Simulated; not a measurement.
**LuBi: how the settings move a single-point run**

Question: which choices in the input matter for LuBi? The cell is built on a prototype (h-MgO type) and needn't be the phase found in nature.

Program: an electronic-structure code. Level of theory: reference: DFT, PBE, plane waves, PAW. These are calculated values, not measurements.

3 further runs of the same task are left out: 1 for a known fault of the program, 2 that didn't finish.

## (1) The system as given

It takes space group P6_3/mmc (No. 194, hexagonal). Conventional cell: a = 5.256 Å, b = 5.256 Å, c = 6.140 Å, α = 90.00°, β = 90.00°, γ = 120.00°. Lu (site symmetry -6m2) has 5 Bi at 3.03 to 3.07 Å as nearest neighbours. Bi (site symmetry -6m2) is surrounded by 5 Lu at 3.03 to 3.07 Å.

Coordinates:

```
CELL_PARAMETERS angstrom
5.25617 0.00000 0.00000
-2.62808 4.55197 0.00000
0.00000 0.00000 6.13978
ATOMIC_POSITIONS crystal
Lu 0.33333 0.66667 0.25000
Lu 0.66667 0.33333 0.75000
Bi 0.66667 0.33333 0.25000
Bi 0.33333 0.66667 0.75000
```

## (2) The reference run

Input file input.yaml:

```yaml
crystal:
  lattice:
    - [5.2561668718, 0.0, 0.0]
    - [-2.6280834359, 4.5519740375, 0.0]
    - [0.0, 0.0, 6.1397761105]
  atoms:
    - { symbol: Lu, position: [0.3333333333, 0.6666666667, 0.25] }
    - { symbol: Lu, position: [0.6666666667, 0.3333333333, 0.75] }
    - { symbol: Bi, position: [0.6666666667, 0.3333333333, 0.25] }
    - { symbol: Bi, position: [0.3333333333, 0.6666666667, 0.75] }
kpoints:
  mp_grid: { grid: [6, 6, 4] }
hamiltonian:
  xc: pbe
scf:
  occupations: { method: fermi_dirac, width: 0.02 }
  n_extra_bands: 5
output:
  forces: true
  stress: true
  eigenvalues: true
  write_density: true
  write_potential: true
  elf: true
  volumetric_format: npy
```

Started as:

```bash
dft run input.yaml --threads 4 --pin off --max-ram 3686MiB --backend cpu --events-out ev --progress --plain --runs-dir out
```

Output, cut to the lines that bear on the results:

```text
Warning: RAYON_NUM_THREADS=4 ignored (pool sized by the plan → 4); use --threads N
scf.n_extra_bands = 5 over 40 filled bands (N_el = 80.0): the run solves 45 bands
[...]
Pseudopotentials: kind: paw
Pseudopotential: Lu, paw, valence charge 25, recommended cutoff 420 eV (normal), Lu.paw
Pseudopotential: Bi, paw, valence charge 15, recommended cutoff 420 eV (normal), Bi.paw
Functional definition: PBE
[...]
Crystal: 4 atoms, lattice volume = 146.900 Å³
Basis set: ecut = 420 eV, 2919 PW (Γ), exchange–correlation on 72×72×90 points (8 copies of the dense FFT grid, shifted against one another)
Bands: 45, of which v1, the nominal top of the filled ones, is band 40 counted from 1 (39 counted from 0)
Symmetry: 24 space group operations
Space group: P63/mmc (ITA 194), of the structure as read, at distance tolerance 5.3e-5 Å
k-points: 21 of 144
[...]
SCF iter   1: F=—  HF=-54259.955641 eV  |F-HF|=—  |Δ(HF+E_count)|=         —  Δρ=1.55e-3  dr2=4.94e-3  ethr=1.77e-3  ⟨swp⟩=7.3  Hψ=4067  notcnv=0
[...]
SCF iter   8: F=-54259.951671 eV  HF=-54259.951671 eV  |F-HF|=5.47e-9  |Δ(HF+E_count)|=   7.55e-7  Δρ=6.01e-6  dr2=4.00e-8  ethr=1.25e-10  ⟨swp⟩=15.4  Hψ=10857  notcnv=0
[...]
SCF converged after 8 iterations
Free energy (F): -54259.951671 eV
[...]
E sigma→0 (E₀):  -54259.951475 eV
Entropy (-TS):   -0.000391 eV (-0.098 meV/atom)
Fermi energy:    9.797325 eV
[...]
--- Forces (eV/Å), atoms counted from 1 ---
  atom   1  Lu    -0.00000000    -0.00000000     0.00000000
  atom   2  Lu     0.00000000     0.00000000     0.00000000
  atom   3  Bi     0.00000000     0.00000000     0.00000000
  atom   4  Bi     0.00000000    -0.00000000     0.00000000
[...]
--- Stress (GPa, compression-positive) ---
        0.965388       0.000000       0.000000
        0.000000       0.965388       0.000000
        0.000000       0.000000       0.938669
  P = ⅓ Tr σ = 0.9565 GPa (9.565 kbar)
--- Band table (eV; the first three rows and the last of 21) ---
[...]
```

Run time: 4.3 s. Hardware: 4 threads of an x86-64 CPU, shared host; peak memory 0.56 GiB.

## (3) Changed: xc_grid 3

input.yaml: that of step 2 with these lines changed.

```diff
@@ -21,5 +21,3 @@
   eigenvalues: true
-  write_density: true
-  write_potential: true
-  elf: true
-  volumetric_format: npy
+basis:
+  xc_grid: 3
```

Started as:

```bash
dft run input.yaml --threads 4 --pin off --max-ram 3686MiB --backend cpu --events-out ev --progress --plain --runs-dir out
```

Output, cut to the lines that bear on the results:

```text
Warning: RAYON_NUM_THREADS=4 ignored (pool sized by the plan → 4); use --threads N
scf.n_extra_bands = 5 over 40 filled bands (N_el = 80.0): the run solves 45 bands
[...]
[... 4 set-up lines as earlier in the session ...]
[...]
Crystal: 4 atoms, lattice volume = 146.900 Å³
Basis set: ecut = 420 eV, 2919 PW (Γ), exchange–correlation on 108×108×135 points (27 copies of the dense FFT grid, shifted against one another)
Bands: 45, of which v1, the nominal top of the filled ones, is band 40 counted from 1 (39 counted from 0)
[... 2 set-up lines as earlier in the session ...]
k-points: 21 of 144
[...]
SCF iter   1: F=—  HF=-54259.955652 eV  |F-HF|=—  |Δ(HF+E_count)|=         —  Δρ=1.55e-3  dr2=4.94e-3  ethr=1.77e-3  ⟨swp⟩=7.2  Hψ=4059  notcnv=0
[...]
SCF iter   8: F=-54259.951672 eV  HF=-54259.951672 eV  |F-HF|=8.99e-9  |Δ(HF+E_count)|=   7.59e-7  Δρ=6.18e-6  dr2=4.14e-8  ethr=1.25e-10  ⟨swp⟩=10.1  Hψ=6583  notcnv=0
[...]
SCF converged after 8 iterations
Free energy (F): -54259.951672 eV
[...]
E sigma→0 (E₀):  -54259.951476 eV
Entropy (-TS):   -0.000391 eV (-0.098 meV/atom)
Fermi energy:    9.797324 eV
[...]
--- Forces (eV/Å), atoms counted from 1 ---
  atom   1  Lu     0.00000000    -0.00000000     0.00000000
  atom   2  Lu     0.00000000     0.00000000     0.00000000
  atom   3  Bi     0.00000000     0.00000000     0.00000000
  atom   4  Bi    -0.00000000    -0.00000000     0.00000000
[...]
--- Stress (GPa, compression-positive) ---
        0.965385      -0.000000       0.000000
       -0.000000       0.965385       0.000000
        0.000000       0.000000       0.938663
  P = ⅓ Tr σ = 0.9565 GPa (9.565 kbar)
--- Band table (eV; the first three rows and the last of 21) ---
[...]
```

It took 3 s on 4 threads of an x86-64 CPU, shared host; peak memory 0.63 GiB.

Changing the numerical grids leaves the energy as it was (0.0 meV/atom).

## (4) Variant: occupations.width 0.05

input.yaml: that of step 2 with these lines changed.

```diff
@@ -15,3 +15,3 @@
 scf:
-  occupations: { method: fermi_dirac, width: 0.02 }
+  occupations: { method: fermi_dirac, width: 0.05 }
   n_extra_bands: 5
@@ -21,5 +21 @@
   eigenvalues: true
-  write_density: true
-  write_potential: true
-  elf: true
-  volumetric_format: npy
```

Started as:

```bash
dft run input.yaml --threads 4 --pin off --max-ram 3686MiB --backend cpu --events-out ev --progress --plain --runs-dir out
```

Output, cut to the lines that bear on the results:

```text
Warning: RAYON_NUM_THREADS=4 ignored (pool sized by the plan → 4); use --threads N
scf.n_extra_bands = 5 over 40 filled bands (N_el = 80.0): the run solves 45 bands
[...]
[... 4 set-up lines as earlier in the session ...]
[...]
Crystal: 4 atoms, lattice volume = 146.900 Å³
Basis set: ecut = 420 eV, 2919 PW (Γ), exchange–correlation on 72×72×90 points (8 copies of the dense FFT grid, shifted against one another)
Bands: 45, of which v1, the nominal top of the filled ones, is band 40 counted from 1 (39 counted from 0)
[... 2 set-up lines as earlier in the session ...]
k-points: 21 of 144
[...]
SCF iter   1: F=—  HF=-54259.956101 eV  |F-HF|=—  |Δ(HF+E_count)|=         —  Δρ=1.56e-3  dr2=5.05e-3  ethr=1.77e-3  ⟨swp⟩=7.0  Hψ=3958  notcnv=0
[...]
SCF iter   8: F=-54259.952480 eV  HF=-54259.952480 eV  |F-HF|=1.37e-8  |Δ(HF+E_count)|=   4.77e-7  Δρ=2.56e-6  dr2=8.78e-9  ethr=1.25e-10  ⟨swp⟩=10.3  Hψ=6126  notcnv=0
[...]
SCF converged after 8 iterations
Free energy (F): -54259.952480 eV
[...]
E sigma→0 (E₀):  -54259.951462 eV
Entropy (-TS):   -0.002036 eV (-0.509 meV/atom)
Fermi energy:    9.806717 eV
[...]
--- Forces (eV/Å), atoms counted from 1 ---
  atom   1  Lu     0.00000000    -0.00000000     0.00000000
  atom   2  Lu     0.00000000     0.00000000     0.00000000
  atom   3  Bi     0.00000000     0.00000000     0.00000000
  atom   4  Bi    -0.00000000    -0.00000000     0.00000000
[...]
--- Stress (GPa, compression-positive) ---
        0.961936      -0.000000       0.000000
       -0.000000       0.961936       0.000000
        0.000000       0.000000       0.932489
  P = ⅓ Tr σ = 0.9521 GPa (9.521 kbar)
--- Band table (eV; the first three rows and the last of 21) ---
[...]
```

Run time: 2.9 s. Hardware: 4 threads of an x86-64 CPU, shared host; peak memory 0.59 GiB.

Changing the smearing hardly moves the energy: 0.0 meV/atom.

## (5) Variant: mixing.ndim 30

input.yaml: that of step 2 with these lines changed.

```diff
@@ -17,2 +17,4 @@
   n_extra_bands: 5
+  mixing: { ndim: 30 }
+  max_iter: 86
 output:
@@ -21,5 +23 @@
   eigenvalues: true
-  write_density: true
-  write_potential: true
-  elf: true
-  volumetric_format: npy
```

Started as:

```bash
dft run input.yaml --threads 4 --pin off --max-ram 3686MiB --backend cpu --events-out ev --progress --plain --runs-dir out
```

Output, cut to the lines that bear on the results:

```text
Warning: RAYON_NUM_THREADS=4 ignored (pool sized by the plan → 4); use --threads N
scf.n_extra_bands = 5 over 40 filled bands (N_el = 80.0): the run solves 45 bands
[...]
[... 4 set-up lines as earlier in the session ...]
[...]
Crystal: 4 atoms, lattice volume = 146.900 Å³
Basis set: ecut = 420 eV, 2919 PW (Γ), exchange–correlation on 72×72×90 points (8 copies of the dense FFT grid, shifted against one another)
Bands: 45, of which v1, the nominal top of the filled ones, is band 40 counted from 1 (39 counted from 0)
[... 2 set-up lines as earlier in the session ...]
k-points: 21 of 144
[...]
SCF iter   1: F=—  HF=-54259.955641 eV  |F-HF|=—  |Δ(HF+E_count)|=         —  Δρ=1.55e-3  dr2=4.94e-3  ethr=1.77e-3  ⟨swp⟩=7.3  Hψ=4067  notcnv=0
[...]
SCF iter   7: F=-54259.951671 eV  HF=-54259.951671 eV  |F-HF|=3.29e-9  |Δ(HF+E_count)|=   2.42e-7  Δρ=1.79e-6  dr2=3.42e-9  ethr=1.25e-10  ⟨swp⟩=12.2  Hψ=5997  notcnv=0
[...]
SCF converged after 7 iterations
Free energy (F): -54259.951671 eV
[...]
E sigma→0 (E₀):  -54259.951475 eV
Entropy (-TS):   -0.000391 eV (-0.098 meV/atom)
Fermi energy:    9.797323 eV
[...]
--- Forces (eV/Å), atoms counted from 1 ---
  atom   1  Lu    -0.00000000    -0.00000000     0.00000000
  atom   2  Lu    -0.00000000     0.00000000     0.00000000
  atom   3  Bi     0.00000000     0.00000000     0.00000000
  atom   4  Bi    -0.00000000    -0.00000000     0.00000000
[...]
--- Stress (GPa, compression-positive) ---
        0.965598       0.000000       0.000000
       -0.000000       0.965598       0.000000
        0.000000       0.000000       0.938734
  P = ⅓ Tr σ = 0.9566 GPa (9.566 kbar)
--- Band table (eV; the first three rows and the last of 21) ---
[...]
```

Run time: 2.9 s. Hardware: 4 threads of an x86-64 CPU, shared host; peak memory 0.6 GiB.

Same state: the changed mixing leaves the energy within 0.5 meV/atom.

## (6) Variant: accuracy high

input.yaml: that of step 2 with these lines changed.

```diff
@@ -21,5 +21,2 @@
   eigenvalues: true
-  write_density: true
-  write_potential: true
-  elf: true
-  volumetric_format: npy
+accuracy: high
```

Started as:

```bash
dft run input.yaml --threads 4 --pin off --max-ram 3686MiB --backend cpu --events-out ev --progress --plain --runs-dir out
```

Output, cut to the lines that bear on the results:

```text
Warning: RAYON_NUM_THREADS=4 ignored (pool sized by the plan → 4); use --threads N
scf.n_extra_bands = 5 over 40 filled bands (N_el = 80.0): the run solves 45 bands
[...]
[... 4 set-up lines as earlier in the session ...]
[...]
Crystal: 4 atoms, lattice volume = 146.900 Å³
Basis set: ecut = 420 eV, 2919 PW (Γ), exchange–correlation on 90×90×96 points (8 copies of the dense FFT grid, shifted against one another)
Bands: 45, of which v1, the nominal top of the filled ones, is band 40 counted from 1 (39 counted from 0)
[... 2 set-up lines as earlier in the session ...]
k-points: 21 of 144
[...]
SCF iter   1: F=—  HF=-54259.955530 eV  |F-HF|=—  |Δ(HF+E_count)|=         —  Δρ=1.55e-3  dr2=4.94e-3  ethr=1.77e-3  ⟨swp⟩=7.2  Hψ=4059  notcnv=0
[...]
SCF iter  11: F=-54259.951671 eV  HF=-54259.951671 eV  |F-HF|=1.46e-11  |Δ(HF+E_count)|=  2.33e-10  Δρ=7.90e-8  dr2=1.31e-11  ethr=1.00e-12  ⟨swp⟩=6.7  Hψ=4954  notcnv=0
[...]
SCF converged after 11 iterations
Free energy (F): -54259.951671 eV
[...]
E sigma→0 (E₀):  -54259.951475 eV
Entropy (-TS):   -0.000391 eV (-0.098 meV/atom)
Fermi energy:    9.797298 eV
[...]
--- Forces (eV/Å), atoms counted from 1 ---
  atom   1  Lu    -0.00000000    -0.00000000     0.00000000
  atom   2  Lu     0.00000000     0.00000000     0.00000000
  atom   3  Bi     0.00000000     0.00000000     0.00000000
  atom   4  Bi     0.00000000    -0.00000000     0.00000000
[...]
--- Stress (GPa, compression-positive) ---
        0.965677      -0.000000       0.000000
        0.000000       0.965677       0.000000
        0.000000       0.000000       0.938732
  P = ⅓ Tr σ = 0.9567 GPa (9.567 kbar)
--- Band table (eV; the first three rows and the last of 21) ---
[...]
```

Run time: 3.5 s. Hardware: 4 threads of an x86-64 CPU, shared host; peak memory 0.63 GiB.

The changed input (accuracy level) leaves the energy the same to the digits printed.

## (7) Changed: occupations.method cold, occupations.width 0.001

input.yaml: that of step 2 with these lines changed.

```diff
@@ -15,3 +15,3 @@
 scf:
-  occupations: { method: fermi_dirac, width: 0.02 }
+  occupations: { method: cold, width: 0.001 }
   n_extra_bands: 5
@@ -21,5 +21 @@
   eigenvalues: true
-  write_density: true
-  write_potential: true
-  elf: true
-  volumetric_format: npy
```

Started as:

```bash
dft run input.yaml --threads 4 --pin off --max-ram 3686MiB --backend cpu --events-out ev --progress --plain --runs-dir out
```

Output, cut to the lines that bear on the results:

```text
Warning: RAYON_NUM_THREADS=4 ignored (pool sized by the plan → 4); use --threads N
scf.n_extra_bands = 5 over 40 filled bands (N_el = 80.0): the run solves 45 bands
[...]
[... 4 set-up lines as earlier in the session ...]
[...]
Crystal: 4 atoms, lattice volume = 146.900 Å³
Basis set: ecut = 420 eV, 2919 PW (Γ), exchange–correlation on 72×72×90 points (8 copies of the dense FFT grid, shifted against one another)
Bands: 45, of which v1, the nominal top of the filled ones, is band 40 counted from 1 (39 counted from 0)
[... 2 set-up lines as earlier in the session ...]
k-points: 21 of 144
[...]
SCF converged after 9 iterations
Stability not checked: this state was not tested for a lower state beside it, because cold or Methfessel-Paxton smearing, or corrected tetrahedra, fill the levels in a way that the test cannot read (fill_not_monotonic; see scf.lower_state_search)
Free energy (F): -54259.951289 eV
[...]
E sigma→0 (E₀):  -54259.951288 eV
Entropy (-TS):   -0.000005 eV (-0.001 meV/atom)
Fermi energy:    9.797347 eV
[...]
--- Forces (eV/Å), atoms counted from 1 ---
  atom   1  Lu    -0.00000000    -0.00000000     0.00000000
  atom   2  Lu     0.00000000     0.00000000     0.00000000
  atom   3  Bi    -0.00000000     0.00000000     0.00000000
  atom   4  Bi    -0.00000000    -0.00000000     0.00000000
[...]
--- Stress (GPa, compression-positive) ---
        0.965994       0.000000       0.000000
        0.000000       0.965994       0.000000
        0.000000       0.000000       0.938950
  P = ⅓ Tr σ = 0.9570 GPa (9.570 kbar)
--- Band table (eV; the first three rows and the last of 21) ---
[...]
```

Wall time 3.1 s (4 threads of an x86-64 CPU, shared host); peak memory 0.6 GiB.

Changing the smearing hardly moves the energy: 0.0 meV/atom.

## (8) Changing settings: xc r2scan

input.yaml: that of step 2 with these lines changed.

```diff
@@ -13,3 +13,3 @@
 hamiltonian:
-  xc: pbe
+  xc: r2scan
 scf:
@@ -21,5 +21 @@
   eigenvalues: true
-  write_density: true
-  write_potential: true
-  elf: true
-  volumetric_format: npy
```

Started as:

```bash
dft run input.yaml --threads 4 --pin off --max-ram 3686MiB --backend cpu --events-out ev --progress --plain --runs-dir out
```

Output, cut to the lines that bear on the results:

```text
Warning: RAYON_NUM_THREADS=4 ignored (pool sized by the plan → 4); use --threads N
scf.n_extra_bands = 5 over 40 filled bands (N_el = 80.0): the run solves 45 bands
[...]
[... 1 set-up line as earlier in the session ...]
Pseudopotential: Lu, paw, valence charge 25, recommended cutoff 500 eV (meta_gga), Lu.paw
Pseudopotential: Bi, paw, valence charge 15, recommended cutoff 500 eV (meta_gga), Bi.paw
Functional definition: r2SCAN
[...]
Crystal: 4 atoms, lattice volume = 146.900 Å³
Basis set: ecut = 500 eV, 3743 PW (Γ), exchange–correlation on 160×160×180 points (64 copies of the dense FFT grid, shifted against one another)
Bands: 45, of which v1, the nominal top of the filled ones, is band 40 counted from 1 (39 counted from 0)
[... 2 set-up lines as earlier in the session ...]
k-points: 21 of 144
[...]
SCF iter   1: F=—  HF=-54312.336062 eV  |F-HF|=—  |Δ(HF+E_count)|=         —  Δρ=5.89e-3  dr2=3.44e-2  dr2_τ=2.53e-2  ethr=1.77e-3  ⟨swp⟩=6.4  Hψ=3432  notcnv=0
[...]
SCF iter   8: F=-54312.330276 eV  HF=-54312.330276 eV  |F-HF|=1.02e-9  |Δ(HF+E_count)|=   6.29e-8  Δρ=2.17e-6  dr2=1.12e-8  dr2_τ=1.59e-9  ethr=1.25e-10  ⟨swp⟩=10.0  Hψ=4985  notcnv=0
[...]
SCF converged after 8 iterations
Free energy (F): -54312.330276 eV
[...]
E sigma→0 (E₀):  -54312.330083 eV
Entropy (-TS):   -0.000385 eV (-0.096 meV/atom)
Fermi energy:    9.900721 eV
[...]
--- Forces (eV/Å), atoms counted from 1 ---
  atom   1  Lu     0.00000000    -0.00000000     0.00000000
  atom   2  Lu     0.00000000     0.00000000     0.00000000
  atom   3  Bi     0.00000000     0.00000000     0.00000000
  atom   4  Bi     0.00000000    -0.00000000     0.00000000
[...]
--- Stress (GPa, compression-positive) ---
       -0.035375      -0.000000       0.000000
        0.000000      -0.035375       0.000000
        0.000000       0.000000      -0.010293
  P = ⅓ Tr σ = -0.0270 GPa (-0.270 kbar)
--- Band table (eV; the first three rows and the last of 21) ---
[...]
```

It took 5.2 s on 4 threads of an x86-64 CPU, shared host; peak memory 0.9 GiB.

Total energies don't compare across a change of functional; the pressure goes from 1.0 to 0.0 GPa. At this fixed cell a lower pressure means that this functional prefers a smaller volume than the reference.

## (9) All runs together

```csv
run,ending,energy change,pressure (GPa),gap (eV),force (eV/Å),cycles,time
reference,converged,0,1.0,0.00,0.00,8,4.3 s
1: xc_grid 3,converged,0.0 meV/atom,1.0,0.00,0.00,8,3 s
2: occupations.width 0.05,converged,0.0 meV/atom (σ→0),1.0,0.00,0.00,8,2.9 s
3: mixing.ndim 30,converged,0.0 meV/atom,1.0,0.00,0.00,7,2.9 s
4: accuracy high,converged,0.0 meV/atom,1.0,0.00,0.00,11,3.5 s
"5: occupations.method cold, occupations.width 0.001",converged,0.0 meV/atom (σ→0),1.0,0.00,0.00,9,3.1 s
6: xc r2scan,converged,not comparable,0.0,0.00,0.00,8,5.2 s
```

Times don't compare one to one where runs were asked for different outputs or read a saved state (see the inputs); cycles may leave out searches for a lower state.

Residual by cycle in the longest SCF loop of each run; runs are numbered as in the table. The quantity is the density residual dr2, in eV.

```csv
cycle,reference,run 1,run 2,run 3,run 4,run 5,run 6
1,0.00494,0.00494,0.00505,0.00494,0.00494,0.00494,0.0344
2,0.00225,0.00225,0.00227,6.9e-4,0.00225,6.8e-4,0.0251
3,1.3e-4,1.3e-4,1.7e-4,4.6e-5,1.3e-4,2.6e-4,0.00651
4,5.6e-5,5.6e-5,5.8e-5,1.9e-5,5.6e-5,1.4e-4,8.9e-5
5,2.3e-5,2.3e-5,2.5e-5,9.9e-7,2.3e-5,4.8e-5,2.4e-5
6,3.5e-6,3.6e-6,2.0e-6,1.6e-7,3.5e-6,1.5e-5,3.7e-6
7,5.5e-7,5.5e-7,3.1e-7,3.4e-9,5.5e-7,3.1e-6,3.0e-7
8,4.0e-8,4.1e-8,8.8e-9,-,4.1e-8,3.9e-7,1.1e-8
9,-,-,-,-,1.9e-9,3.4e-8,-
10,-,-,-,-,1.5e-10,-,-
11,-,-,-,-,1.3e-11,-,-
```

**Reading.** Of the converged runs whose energies compare with the reference's, none moves it noticeably. The pressure spans 0.0 to 1.0 GPa over the reference and the converged variants.
